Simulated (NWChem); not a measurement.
NMP (C$_{5}$H$_{9}$NO); SMILES CN1CCCC1=O

```xyz
16

C      1.1896    -1.7569     0.0139
N      0.5446    -0.4697     0.0361
C      1.2676     0.7793    -0.1236
C      0.2043     1.8491     0.2045
C     -1.1229     1.1653    -0.1467
C     -0.8318    -0.3321     0.0027
O     -1.6396    -1.2508     0.0492
H      1.9021    -1.8707     0.8598
H      1.7504    -1.9189    -0.9344
H      0.3952    -2.5241     0.0982
H      1.6613     0.8847    -1.1646
H      2.1433     0.8232     0.5598
H      0.2362     2.0792     1.2889
H      0.3806     2.7949    -0.3426
H     -1.9815     1.4577     0.4867
H     -1.4234     1.3410    -1.2028
```
Atoms are numbered in this order, from 1.

All runs: NWChem. All runs use the structure optimised with PBE-D3(BJ)/def2-SVP. Not confirmed as a minimum by frequencies. Level r2SCAN/def2-SVP: energy and gradient on several grids; changes count from the extra-fine grid, which is no exact limit either.

| grid | size of the energy change (μHa) | largest change of a gradient component (μHa/bohr) | time, medium = 1 (rough) |
|---|---|---|---|
| xcoarse | 3000 | 4000 | about 1 |
| coarse | 2000 | 300 | about 1 |
| medium | 50 | 70 | about 1 |
| fine | 50 | 40 | about 1 |
| xfine | < 10 | < 30 | 3 |
